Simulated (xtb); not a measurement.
# GeSi3H10O (SMILES O[SiH2][SiH2][GeH2][SiH3]) at GFN2-xTB, part 2 of 2

xtb 6.7.1. The steps go on from the part before.

### Step 3. The triplet, same level

File xcontrol:

```
$chrg 0
$spin 2
$end
```

File in.coord:

```
$coord angs
    -0.9561500     0.8836100     0.9682300  O
    -0.0864400     0.2929600     2.2331200  Si
     0.9532300    -1.3292400     0.9732100  Si
    -0.0333400    -1.0332800    -1.1424600  Ge
    -0.0500900     1.0592600    -2.1841200  Si
    -1.5632100     1.6131100     1.0639200  H
    -1.0302800    -0.0845100     3.2937700  H
     0.7053900     1.3984000     2.7898500  H
     0.7746000    -2.6846400     1.5149300  H
     2.4124700    -1.1422500     0.9124000  H
    -1.4658000    -1.5301700    -1.0393100  H
     0.4798100    -2.0808100    -2.1306500  H
     0.7845500     2.0108100    -1.4442000  H
     0.4738900     1.0010900    -3.5516600  H
    -1.3986300     1.6256700    -2.2570200  H
$end
```

On the command line:

```
$ xtb in.coord --json -I xcontrol --grad | tee out.txt
```

Standard output:

```text
* xtb version 6.7.1
   ID    Z sym.   atoms
    1    8 O      1
    2   14 Si     2, 3, 5
    3   32 Ge     4
    4    1 H      6-15

           -------------------------------------------------
          |                Calculation Setup                |
           -------------------------------------------------

          program call               : xtb in.coord --json -I xcontrol --grad
          coordinate file            : in.coord
          omp threads                :                     1

           -------------------------------------------------
          |                 G F N 2 - x T B                 |
           -------------------------------------------------

      * Hamiltonian:
        H0-scaling (s, p, d)           1.850000    2.230000    2.230000
        zeta-weighting                 0.500000
      * Dispersion:
        s8                             2.700000
        a1                             0.520000
        a2                             5.000000
        s9                             5.000000
      * Repulsion:
        kExp                           1.500000    1.000000
        rExp                           1.000000
      * Coulomb:
        alpha                          2.000000
        third order                    shell-resolved
        anisotropic                    true
        a3                             3.000000
        a5                             4.000000
        cn-shift                       1.200000
        cn-exp                         4.000000
        max-rad                        5.000000

          ...................................................
          :                      SETUP                      :
          :.................................................:
          :  # basis functions                  54          :
          :  # atomic orbitals                  50          :
          :  # shells                           24          :
          :  # electrons                        32          :
          :  max. iterations                   250          :
          :  Hamiltonian                  GFN2-xTB          :
          :  restarted?                      false          :
          :  GBSA solvation                  false          :
          :  PC potential                    false          :
          :  electronic temp.          300.0000000     K    :
          :  accuracy                    1.0000000          :
          :  -> integral cutoff          0.2500000E+02      :
          :  -> integral neglect         0.1000000E-07      :
          :  -> SCF convergence          0.1000000E-05 Eh   :
          :  -> wf. convergence          0.1000000E-03 e    :
          :  Broyden damping             0.4000000          :
          :  net charge                          0          :
          :  unpaired electrons                  2          :
          ...................................................

 iter      E             dE          RMSdq      gap      omega  full diag
   1    -15.6845756 -0.156846E+02  0.845E+00    0.44       0.0  T
   2    -14.8988951  0.785680E+00  0.127E+01    0.07       1.0  T
   3    -16.2519393 -0.135304E+01  0.502E+00    0.19       1.0  T
   4    -16.2237288  0.282105E-01  0.533E+00    0.15       1.0  T
   5    -16.2964929 -0.727641E-01  0.338E+00    0.20       1.0  T
   6    -16.2974166 -0.923762E-03  0.182E+00    0.24       1.0  T
   7    -16.2873850  0.100316E-01  0.201E+00    0.32       1.0  T
   8    -16.2940218 -0.663681E-02  0.170E+00    0.29       1.0  T
   9    -16.2956563 -0.163448E-02  0.129E+00    0.31       1.0  T
  10    -16.3003746 -0.471833E-02  0.457E-01    0.31       1.0  T
  11    -16.3003161  0.585195E-04  0.412E-01    0.30       1.0  T
  12    -16.3005870 -0.270903E-03  0.157E-01    0.30       1.0  T
  13    -16.3006397 -0.526555E-04  0.114E-01    0.29       1.0  T
  14    -16.3006441 -0.441335E-05  0.600E-02    0.29       1.0  T
  15    -16.3006569 -0.128231E-04  0.167E-02    0.29       1.5  T
  16    -16.3006576 -0.674949E-06  0.818E-03    0.29       3.2  T
  17    -16.3006577 -0.927796E-07  0.382E-03    0.29       6.8  T
  18    -16.3006577 -0.395388E-07  0.192E-03    0.29      13.5  T
  19    -16.3006577 -0.822822E-08  0.118E-03    0.29      21.9  T
  20    -16.3006577 -0.516683E-08  0.376E-04    0.29      68.7  T
  21    -16.3006577 -0.190433E-09  0.280E-04    0.29      92.4  T

   *** convergence criteria satisfied after 21 iterations ***

         #    Occupation            Energy/Eh            Energy/eV
      -------------------------------------------------------------
         1        2.0000           -0.7655570             -20.8319
       ...           ...                  ...                  ...
        11        2.0000           -0.4231812             -11.5153
        12        2.0000           -0.4148818             -11.2895
        13        2.0000           -0.4122361             -11.2175
        14        2.0000           -0.3905490             -10.6274
        15        2.0000           -0.3688524             -10.0370
        16        1.0000           -0.3449616              -9.3869
        17        0.9965           -0.2028596              -5.5201 (HOMO)
        18        0.0035           -0.1920963              -5.2272 (LUMO)
        19        0.0000           -0.1857508              -5.0545
        20                         -0.1783170              -4.8523
        21                         -0.1707941              -4.6475
        22                         -0.1553617              -4.2276
       ...                                ...                  ...
        50                          1.8923418              51.4932
      -------------------------------------------------------------
                  HL-Gap            0.0107633 Eh            0.2929 eV
             Fermi-level           -0.2771928 Eh           -7.5428 eV

 transition dipole moment (au) for excitation:          16          17
     X       Y       Z
  -0.2962   0.0875  -1.0619  total (au/Debye):    1.106   2.811
 dE (eV)             :    3.867
 oscillator strength :  0.16385E+00

 SCC (total)                   0 d,  0 h,  0 min,  0.027 sec
 SCC setup                      ...        0 min,  0.000 sec (  0.339%)
 Dispersion                     ...        0 min,  0.000 sec (  0.228%)
 classical contributions        ...        0 min,  0.000 sec (  0.083%)
 integral evaluation            ...        0 min,  0.002 sec (  8.393%)
 iterations                     ...        0 min,  0.012 sec ( 43.299%)
 molecular gradient             ...        0 min,  0.008 sec ( 28.336%)
 printout                       ...        0 min,  0.005 sec ( 19.258%)

         :::::::::::::::::::::::::::::::::::::::::::::::::::::
         ::                     SUMMARY                     ::
         :::::::::::::::::::::::::::::::::::::::::::::::::::::
         :: total energy             -16.181140364349 Eh    ::
         :: gradient norm              0.045107668741 Eh/a0 ::
         :: HOMO-LUMO gap              0.292883296158 eV    ::
         ::.................................................::
         :: SCC energy               -16.300611553482 Eh    ::
         :: -> isotropic ES            0.042820660526 Eh    ::
         :: -> anisotropic ES          0.006021840364 Eh    ::
         :: -> anisotropic XC         -0.002496966839 Eh    ::
         :: -> dispersion             -0.012836719216 Eh    ::
         :: repulsion energy           0.119471189133 Eh    ::
         :: add. restraining           0.000000000000 Eh    ::
         :: total charge              -0.000000000001 e     ::
         :::::::::::::::::::::::::::::::::::::::::::::::::::::

           -------------------------------------------------
          |                Property Printout                |
           -------------------------------------------------

    * Orbital Energies and Occupations

         #    Occupation            Energy/Eh            Energy/eV
      -------------------------------------------------------------
         1        2.0000           -0.7655570             -20.8319
       ...           ...                  ...                  ...
         5        2.0000           -0.5667674             -15.4225
         6        2.0000           -0.5489116             -14.9366
         7        2.0000           -0.4787061             -13.0263
         8        2.0000           -0.4716384             -12.8339
         9        2.0000           -0.4259348             -11.5903
        10        2.0000           -0.4236002             -11.5267
        11        2.0000           -0.4231812             -11.5153
        12        2.0000           -0.4148818             -11.2895
        13        2.0000           -0.4122361             -11.2175
        14        2.0000           -0.3905490             -10.6274
        15        2.0000           -0.3688524             -10.0370
        16        1.0000           -0.3449616              -9.3869
        17        0.9965           -0.2028596              -5.5201 (HOMO)
        18        0.0035           -0.1920963              -5.2272 (LUMO)
        19        0.0000           -0.1857508              -5.0545
        20                         -0.1783170              -4.8523
        21                         -0.1707941              -4.6475
        22                         -0.1553617              -4.2276
        23                         -0.1379285              -3.7532
        24                         -0.1319018              -3.5892
        25                         -0.1203601              -3.2752
        26                         -0.0980143              -2.6671
        27                         -0.0883192              -2.4033
        28                         -0.0696879              -1.8963
       ...                                ...                  ...
        50                          1.8923418              51.4932
      -------------------------------------------------------------
                  HL-Gap            0.0107633 Eh            0.2929 eV
             Fermi-level           -0.2771928 Eh           -7.5428 eV

     #   Z          covCN         q      C6AA      α(0)
     1   8 O        1.576    -0.504    23.018     6.474
     2  14 Si       3.552     0.408   101.332    19.387
     3  14 Si       3.710     0.338   101.215    19.265
     4  32 Ge       3.733     0.047   170.945    23.471
     5  14 Si       3.689     0.403    99.662    19.123
     6   1 H        0.808     0.278     0.789     1.395
     7   1 H        0.917    -0.100     5.565     3.690
     8   1 H        0.917    -0.096     5.411     3.638
     9   1 H        0.916    -0.122     6.401     3.957
    10   1 H        0.916    -0.115     6.141     3.876
    11   1 H        0.933    -0.091     5.237     3.578
    12   1 H        0.931    -0.115     6.101     3.862
    13   1 H        0.918    -0.117     6.215     3.899
    14   1 H        0.918    -0.109     5.886     3.794
    15   1 H        0.918    -0.105     5.739     3.747

 Mol. C6AA /au·bohr⁶  :       4925.056321
 Mol. C8AA /au·bohr⁸  :     228600.564552
 Mol. α(0) /au        :        123.157481

Wiberg/Mayer (AO) data.
largest (>0.10) Wiberg bond orders for each atom

 ---------------------------------------------------------------------------
     #   Z sym  total        # sym  WBO       # sym  WBO       # sym  WBO
 ---------------------------------------------------------------------------
     1   8 O    2.156 --     2 Si   1.087     6 H    0.899
     2  14 Si   3.961 --     1 O    1.087     8 H    0.864     7 H    0.863
                             3 Si   0.846     5 Si   0.109     4 Ge   0.107
     3  14 Si   3.536 --     9 H    0.880    10 H    0.861     2 Si   0.846
                             4 Ge   0.652     5 Si   0.155
     4  32 Ge   3.537 --    11 H    0.873    12 H    0.872     5 Si   0.691
                             3 Si   0.652     2 Si   0.107
     5  14 Si   3.700 --    15 H    0.875    13 H    0.874    14 H    0.870
                             4 Ge   0.691     3 Si   0.155     2 Si   0.109
     6   1 H    0.922 --     1 O    0.899
     7   1 H    0.982 --     2 Si   0.863
     8   1 H    0.988 --     2 Si   0.864
     9   1 H    0.980 --     3 Si   0.880
    10   1 H    0.986 --     3 Si   0.861
    11   1 H    0.992 --     4 Ge   0.873
    12   1 H    0.985 --     4 Ge   0.872
    13   1 H    0.986 --     5 Si   0.874
    14   1 H    0.982 --     5 Si   0.870
    15   1 H    0.987 --     5 Si   0.875
 ---------------------------------------------------------------------------

Topologies differ in total number of bonds
Writing topology from bond orders to xtbtopo.mol

molecular dipole:
                 x           y           z       tot (Debye)
 q only:        0.103       0.471       0.680
   full:        0.027       0.559       0.498       1.904
molecular quadrupole (traceless):
                xx          xy          yy          xz          yz          zz
 q only:        0.604      -1.888      -1.705       0.010      -1.434       1.101
  q+dip:        4.641      -1.955      -1.470      -2.228       3.169      -3.171
   full:        2.788      -3.866      -1.202      -1.450       2.249      -1.586

           -------------------------------------------------
          | TOTAL ENERGY              -16.181140364349 Eh   |
          | GRADIENT NORM               0.045107668741 Eh/α |
          | HOMO-LUMO GAP               0.292883296158 eV   |
           -------------------------------------------------

------------------------------------------------------------------------
------------------------------------------------------------------------
 total:
 * wall-time:     0 d,  0 h,  0 min,  0.040 sec
 *  cpu-time:     0 d,  0 h,  0 min,  0.040 sec
 * ratio c/w:     1.000 speedup
 SCF:
 * wall-time:     0 d,  0 h,  0 min,  0.027 sec
 *  cpu-time:     0 d,  0 h,  0 min,  0.027 sec
 * ratio c/w:     1.000 speedup
```

Standard error:

```text
normal termination of xtb
```

Wall time 0.067 s (1 thread of Intel Xeon Platinum 8559C (Emerald Rapids), shared host).

### Step 4. Summary of results

What follows sums up all 2 parts.

At GFN2-xTB:

| quantity | value |
| --- | --- |
| singlet: total energy | -16.32483 Eh |
| singlet: dipole moment | 2.32 D |
| singlet: HOMO energy | -9.57 eV |
| singlet: LUMO energy | -5.63 eV |
| singlet: HOMO–LUMO gap | 3.95 eV |
| singlet: dispersion energy | -33.87 kJ/mol |
| singlet: largest force on an atom | 0.022 eV/Å |
| singlet: mean polarisability (D4 model) | 123.4 bohr³ |
| triplet: total energy | -16.18114 Eh |
| triplet: dipole moment | 1.90 D |
| triplet: HOMO energy (partly filled) | -5.52 eV |
| triplet: LUMO energy | -5.23 eV |
| triplet: dispersion energy | -33.70 kJ/mol |
| triplet: largest force on an atom | 1.606 eV/Å |
| triplet: mean polarisability (D4 model) | 123.2 bohr³ |
| vertical energy of the triplet above the singlet | 3.910 eV |

The method runs without spin polarisation, so open shells lack the exchange term that lowers high spin: such gaps come out too high and can have the wrong sign. At this shape the triplet lies 3.91 eV (377 kJ/mol) above the singlet. Mulliken charges (triplet) run from -0.50 on O1 to +0.41 on Si2.
